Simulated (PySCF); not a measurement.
# CH4InN (SMILES C=[N][InH2]): CASCI(6,5)/ccECP-aug-cc-pVDZ (core potential)

What is the vertical ionisation energy of CH4InN at CASCI(6,5)/ccECP-aug-cc-pVDZ (core potential)? The job is set up through a Python script.

Program for the calculation: PySCF 2.14.0.

4 further runs of the same task are left out: 1 that didn't finish, 3 set aside as unsound or not needed.

### Step 1. The molecule

The species is CH4InN (7 atoms), meant as a singlet with charge 0. SMILES: `C=[N][InH2]`. The shape comes from GFN2-xTB, which is rough for such elements, and wasn't checked as a minimum.

Bond lengths: C1–N2 1.245 Å, N2–In3 2.150 Å, C1–H4 1.089 Å, C1–H5 1.113 Å, In3–H6 1.759 Å, In3–H7 1.754 Å. Angles: C1–N2–In3 110.1°, N2–C1–H4 120.2°, N2–C1–H5 124.6°, N2–In3–H6 107.3°, N2–In3–H7 128.6°, H4–C1–H5 115.2°, H6–In3–H7 124.0°.

### Step 2. A single-point energy at CASCI(6,5)/ccECP-aug-cc-pVDZ (core potential)

The input, run.py:

```python
# C=[N][InH2]
from pyscf import gto, mcscf

molecule = gto.M(
    atom='''
C
N 1 1.245227
In 2 2.149895 1 110.14363
H 1 1.08907 2 120.15726 3 -179.91452
H 1 1.113094 4 115.19966 2 -179.99812
H 3 1.758572 2 107.3231 1 -0.36619
H 3 1.753693 6 124.04925 5 -179.56406
''',
    verbose=4,
    charge=0,
    ecp={'C': 'ccecp', 'N': 'ccecp', 'In': 'ccecp', 'H': 'ccecp'},
    basis='ccecp-aug-cc-pvdz',
    max_memory=1860,
)

mf = molecule.RHF()
mf.kernel()

cas = mcscf.CASCI(mf, 5, 6)
cas.fix_spin_(ss=0.0)
cas.natorb = True
cas.kernel()
etot = cas.e_tot
print('Final energy', etot)
```

Run with:

```bash
$ OMP_NUM_THREADS=1 python run.py
```

The program printed:

```text
PySCF version 2.14.0

[INPUT] num. atoms = 7
[INPUT] num. electrons = 16
[INPUT] charge = 0
[INPUT] spin (= nelec alpha-beta = 2S) = 0
[INPUT] symmetry False subgroup None
[INPUT] Mole.unit = angstrom
[INPUT] Symbol           X                Y                Z      unit          X                Y                Z       unit  Magmom
[INPUT]  1 C      0.000000000000   0.000000000000   0.000000000000 AA    0.000000000000   0.000000000000   0.000000000000 Bohr   0.0
[INPUT]  2 N      1.245227000000   0.000000000000   0.000000000000 AA    2.353137992914   0.000000000000   0.000000000000 Bohr   0.0
[INPUT]  3 In     1.985596452293   0.000000000000   2.018390840530 AA    3.752233488742   0.000000000000   3.814205900933 Bohr   0.0
[INPUT]  4 H     -0.547121647687  -0.001404875231  -0.941663099976 AA   -1.033910070950  -0.002654829427  -1.779485360564 Bohr   0.0
[INPUT]  5 H     -0.632752187167   0.001333170593   0.915751683115 AA   -1.195728338465   0.002519327298   1.730519879196 Bohr   0.0
[INPUT]  6 H      0.589838269599   0.010729538687   3.088119521844 AA    1.114632787329   0.020275889561   5.835700136208 Bohr   0.0
[INPUT]  7 H      3.648766372793  -0.012775274749   2.574396007904 AA    6.895169137102  -0.024141770442   4.864903391113 Bohr   0.0

nuclear repulsion = 27.3693227401281
number of shells = 44
number of NR pGTOs = 230
number of NR cGTOs = 102
basis = ccecp-aug-cc-pvdz
ecp = {'C': 'ccecp', 'N': 'ccecp', 'In': 'ccecp', 'H': 'ccecp'}

******** <class 'pyscf.scf.hf.RHF'> ********
method = RHF
initial guess = minao
damping factor = 0
level_shift factor = 0
DIIS = <class 'pyscf.scf.diis.CDIIS'>
diis_start_cycle = 1
diis_space = 8
diis_damp = 0
SCF conv_tol = 1e-09
SCF conv_tol_grad = None
SCF max_cycles = 50
direct_scf = True
direct_scf_tol = 1e-13
Set gradient conv threshold to 3.16228e-05
Initial guess from minao.
init E= -18.7851643084462
  HOMO = -0.259252277623502  LUMO = -0.0258818070934019  gap/eV = 6.35033
cycle= 1 E= -19.2634145776338  delta_E= -0.478  |g|= 0.439  |ddm|= 5.65
  HOMO = -0.27289862186837  LUMO = 0.0105029448752694  gap/eV = 7.71175
cycle= 2 E= -19.2996336327887  delta_E= -0.0362  |g|= 0.321  |ddm|=  1.7
  HOMO = -0.343174957050502  LUMO = 0.0112786744561915  gap/eV = 9.64517
cycle= 3 E= -19.3241335447627  delta_E= -0.0245  |g|= 0.0434  |ddm|= 0.583
  HOMO = -0.340805036625645  LUMO = 0.0147248857153051  gap/eV = 9.67446
cycle= 4 E= -19.3252028694603  delta_E= -0.00107  |g|= 0.00829  |ddm|= 0.224
  HOMO = -0.342231644707063  LUMO = 0.0143086093483094  gap/eV = 9.70195
cycle= 5 E= -19.3252567271603  delta_E= -5.39e-05  |g|= 0.00355  |ddm|= 0.0389
  HOMO = -0.342634457514704  LUMO = 0.0142813627344085  gap/eV = 9.71217
cycle= 6 E= -19.3252671147782  delta_E= -1.04e-05  |g|= 0.00123  |ddm|= 0.0197
  HOMO = -0.343059619680808  LUMO = 0.0142442986638067  gap/eV = 9.72273
cycle= 7 E= -19.3252684304952  delta_E= -1.32e-06  |g|= 0.000349  |ddm|= 0.00673
  HOMO = -0.343051908524309  LUMO = 0.0142267402634426  gap/eV = 9.72205
cycle= 8 E= -19.3252685299869  delta_E= -9.95e-08  |g|= 0.000103  |ddm|= 0.0021
  HOMO = -0.343057571950391  LUMO = 0.0142224064265206  gap/eV = 9.72208
cycle= 9 E= -19.3252685427184  delta_E= -1.27e-08  |g|= 2.62e-05  |ddm|= 0.000797
  HOMO = -0.343060061322106  LUMO = 0.0142199205776559  gap/eV = 9.72208
cycle= 10 E= -19.3252685435095  delta_E= -7.91e-10  |g|= 6.69e-06  |ddm|= 0.000211
  HOMO = -0.343059779114109  LUMO = 0.0142201018934154  gap/eV = 9.72208
Extra cycle  E= -19.3252685435514  delta_E= -4.2e-11  |g|= 3.27e-06  |ddm|= 3.12e-05
converged SCF energy = -19.3252685435514

******** <class 'pyscf.mcscf.casci.CASCI'> ********
CAS (3e+3e, 5o), ncore = 5, nvir = 92
natorb = True
canonicalization = True
sorting_mo_energy = False
******** <class 'pyscf.fci.addons.SpinPenaltyFCISolver'> ********
max. cycles = 200
conv_tol = 1e-08
davidson only = True
linear dependence = 1e-12
level shift = 0.001
max iter space = 12
nroots = 1
pspace_size = 400
spin = None
Natural occ [1.99999027e+00 1.99991919e+00 1.99989126e+00 1.93702162e-04
 5.58020885e-06]
Natural orbital (expansion on meta-Lowdin AOs) in CAS space
               #1        #2        #3        #4        #5
0 C 2s          -0.01161   0.00028   0.04691   0.00065  -0.01622
0 C 3s          -0.00625  -0.00002   0.00270   0.00007  -0.00055
0 C 4s          -0.03071  -0.00009   0.00764   0.00009   0.03191
0 C 2px         -0.00840  -0.00014  -0.00938   0.00003   0.01938
0 C 2py         -0.00307   0.66200  -0.00343  -0.13714  -0.00015
0 C 2pz         -0.15334  -0.00110   0.09665   0.00051   0.00041
0 C 3px         -0.00792  -0.00005  -0.00107   0.00002   0.00049
0 C 3py          0.00001   0.00455   0.00001  -0.02142  -0.00006
0 C 3pz          0.01424   0.00006   0.00158   0.00015  -0.00122
0 C 4px         -0.03006  -0.00017  -0.00754   0.00025  -0.03224
0 C 4py          0.00002   0.00140   0.00014  -0.01039  -0.00019
0 C 4pz          0.00338   0.00008   0.01129   0.00015  -0.01744
0 C 3dxy        -0.00012   0.03871  -0.00022  -0.00187   0.00001
0 C 3dyz        -0.00001   0.00405  -0.00004   0.00345  -0.00004
0 C 3dz^2        0.00625  -0.00000  -0.00330   0.00002  -0.01127
0 C 3dxz         0.03656   0.00011  -0.00159  -0.00004   0.00143
0 C 3dx2-y2      0.00062   0.00000  -0.00084   0.00002  -0.00687
0 C 4dxy        -0.00009   0.02672  -0.00013  -0.00655   0.00002
0 C 4dyz        -0.00005   0.00962  -0.00005  -0.00340  -0.00005
0 C 4dz^2        0.00507  -0.00003  -0.00437   0.00004  -0.00533
0 C 4dxz         0.03169   0.00010   0.00003   0.00006   0.00923
0 C 4dx2-y2      0.01010   0.00001  -0.00660  -0.00007  -0.00022
1 N 2s          -0.14329  -0.00050  -0.00243  -0.00038   0.00285
1 N 3s          -0.01508  -0.00006  -0.00068  -0.00004   0.00015
1 N 4s          -0.04744  -0.00019  -0.00075   0.00010   0.01139
1 N 2px         -0.12211  -0.00060  -0.03637  -0.00041  -0.00112
1 N 2py         -0.00214   0.72749  -0.00410  -0.05206   0.00015
1 N 2pz          0.78292   0.00271   0.01895  -0.00036   0.02694
1 N 3px         -0.01299  -0.00005  -0.00092  -0.00011   0.00324
1 N 3py         -0.00002   0.01799  -0.00006  -0.02049   0.00002
1 N 3pz          0.05237   0.00020  -0.00178  -0.00001   0.00866
1 N 4px         -0.02799  -0.00024  -0.02320  -0.00022  -0.00369
1 N 4py          0.00001   0.01500   0.00015  -0.03806   0.00005
1 N 4pz          0.05132   0.00022   0.00167   0.00004  -0.01126
1 N 3dxy         0.00014  -0.03575   0.00020   0.00648  -0.00000
1 N 3dyz        -0.00003   0.01151  -0.00008   0.00140   0.00001
1 N 3dz^2        0.01485   0.00003  -0.00245  -0.00002   0.00076
1 N 3dxz        -0.01100  -0.00001  -0.00098   0.00001  -0.00188
1 N 3dx2-y2      0.00704   0.00004   0.00170   0.00001  -0.00124
1 N 4dxy         0.00010  -0.01974   0.00013  -0.00382   0.00002
1 N 4dyz        -0.00009   0.02222  -0.00017  -0.01721  -0.00003
1 N 4dz^2        0.02546   0.00006  -0.00144   0.00008   0.00013
1 N 4dxz         0.00579   0.00010   0.00493  -0.00010   0.00388
1 N 4dx2-y2      0.01165   0.00002  -0.00449  -0.00010  -0.00183
2 In 5s          0.08002   0.00038  -0.02868   0.00113   0.01909
2 In 6s         -0.01698  -0.00010  -0.00728   0.00040   0.07119
2 In 7s         -0.01704  -0.00012  -0.00607   0.00007   0.91462
2 In 5px        -0.05387   0.00374   0.58083   0.00636   0.02691
2 In 5py        -0.00055   0.16203  -0.00547   0.85413   0.00007
2 In 5pz        -0.23675  -0.00159  -0.12521  -0.00164   0.04615
2 In 6px         0.01467  -0.00037  -0.06436   0.00072   0.01257
2 In 6py         0.00007  -0.01657   0.00066   0.09104   0.00003
2 In 6pz         0.05457   0.00035   0.01937  -0.00020   0.03901
2 In 7px         0.01050  -0.00024  -0.04337   0.00393   0.02101
2 In 7py         0.00003  -0.01007   0.00043   0.47979   0.00000
2 In 7pz         0.04203   0.00024   0.01366  -0.00103   0.18002
2 In 5dxy        0.00007  -0.01163   0.00005   0.01127  -0.00010
2 In 5dyz        0.00001  -0.01341  -0.00007   0.02008  -0.00003
2 In 5dz^2      -0.00600  -0.00005  -0.00797  -0.00019  -0.01087
2 In 5dxz        0.00999   0.00009   0.01259   0.00009   0.00126
2 In 5dx2-y2    -0.00130  -0.00004  -0.00218  -0.00010   0.00819
2 In 6dxy        0.00017  -0.00897  -0.00001   0.03780   0.00030
2 In 6dyz       -0.00002  -0.01315  -0.00019   0.07090  -0.00021
2 In 6dz^2      -0.00522  -0.00007  -0.00754  -0.00047  -0.04191
2 In 6dxz        0.02172   0.00022   0.02640   0.00046  -0.02371
2 In 6dx2-y2    -0.00610  -0.00008  -0.00545  -0.00015  -0.04441
3 H 1s           0.27416   0.00099  -0.05481  -0.00052   0.04676
3 H 2s          -0.01743  -0.00000   0.01107  -0.00037   0.10668
3 H 3s           0.01483   0.00005  -0.00183   0.00029  -0.11386
3 H 2px         -0.00815  -0.00005  -0.00102   0.00006  -0.00387
3 H 2py          0.00001   0.00159  -0.00001  -0.01327  -0.00002
3 H 2pz          0.00914   0.00003  -0.00216   0.00010  -0.00108
3 H 3px          0.02094   0.00009  -0.00104  -0.00007   0.00374
3 H 3py         -0.00002   0.00490  -0.00003   0.01102   0.00003
3 H 3pz          0.01298   0.00005  -0.00116  -0.00010   0.00051
4 H 1s          -0.32431  -0.00107   0.06506   0.00007   0.03420
4 H 2s          -0.03659  -0.00006   0.01624  -0.00018   0.08268
4 H 3s          -0.00134  -0.00005  -0.00477   0.00056  -0.10717
4 H 2px          0.00097  -0.00000  -0.00035   0.00008  -0.00583
4 H 2py          0.00002   0.00344  -0.00004  -0.00549  -0.00005
4 H 2pz          0.00370  -0.00000  -0.00196  -0.00003  -0.00285
4 H 3px         -0.01511  -0.00004   0.00367  -0.00015   0.00633
4 H 3py          0.00001   0.00288  -0.00004   0.00810   0.00008
4 H 3pz          0.01911   0.00005  -0.00470  -0.00001   0.00278
5 H 1s          -0.19144  -0.00400  -0.57916  -0.00049   0.00484
5 H 2s          -0.01218  -0.00002   0.01527  -0.00000   0.07869
5 H 3s          -0.01305  -0.00020  -0.02545  -0.00002  -0.15476
5 H 2px          0.00147  -0.00016  -0.02971   0.00003  -0.01763
5 H 2py          0.00005  -0.00223   0.00025  -0.00362   0.00014
5 H 2pz          0.00671   0.00010   0.01773  -0.00006   0.00662
5 H 3px         -0.00795   0.00000   0.00379   0.00002   0.01953
5 H 3py          0.00001   0.00288  -0.00007   0.01007  -0.00017
5 H 3pz         -0.00129   0.00004   0.00289   0.00004  -0.01006
6 H 1s          -0.14392   0.00295   0.52519  -0.00059  -0.00403
6 H 2s           0.00206  -0.00015  -0.02930  -0.00011   0.08099
6 H 3s          -0.00453   0.00021   0.03157  -0.00010  -0.16192
6 H 2px          0.01052  -0.00015  -0.03344  -0.00008   0.02930
6 H 2py         -0.00008  -0.00124   0.00030   0.00079  -0.00034
6 H 2pz         -0.00024  -0.00006  -0.00814  -0.00002  -0.00145
6 H 3px         -0.00002   0.00004   0.00507   0.00016  -0.03069
6 H 3py         -0.00001   0.00352  -0.00009   0.00672   0.00039
6 H 3pz         -0.00091  -0.00003  -0.00533   0.00002   0.00484
<CAS-nat-orb|mo-hf>  6      8        0.99811172
<CAS-nat-orb|mo-hf>  7      6        0.99992540
<CAS-nat-orb|mo-hf>  8      7        0.99806154
<CAS-nat-orb|mo-hf>  9      9        0.99999715
<CAS-nat-orb|mo-hf>  10     10       0.99999744
CASCI converged
CASCI E = -19.3253478983105  E(CI) = -6.60376509024850  S^2 = 0.0000000
Final energy -19.325347898310532
```

It took 5.1 s on 1 thread of Intel Xeon 6975P-C (Granite Rapids), shared host; peak memory 0.22 GiB.

[end of part 1 of 2]
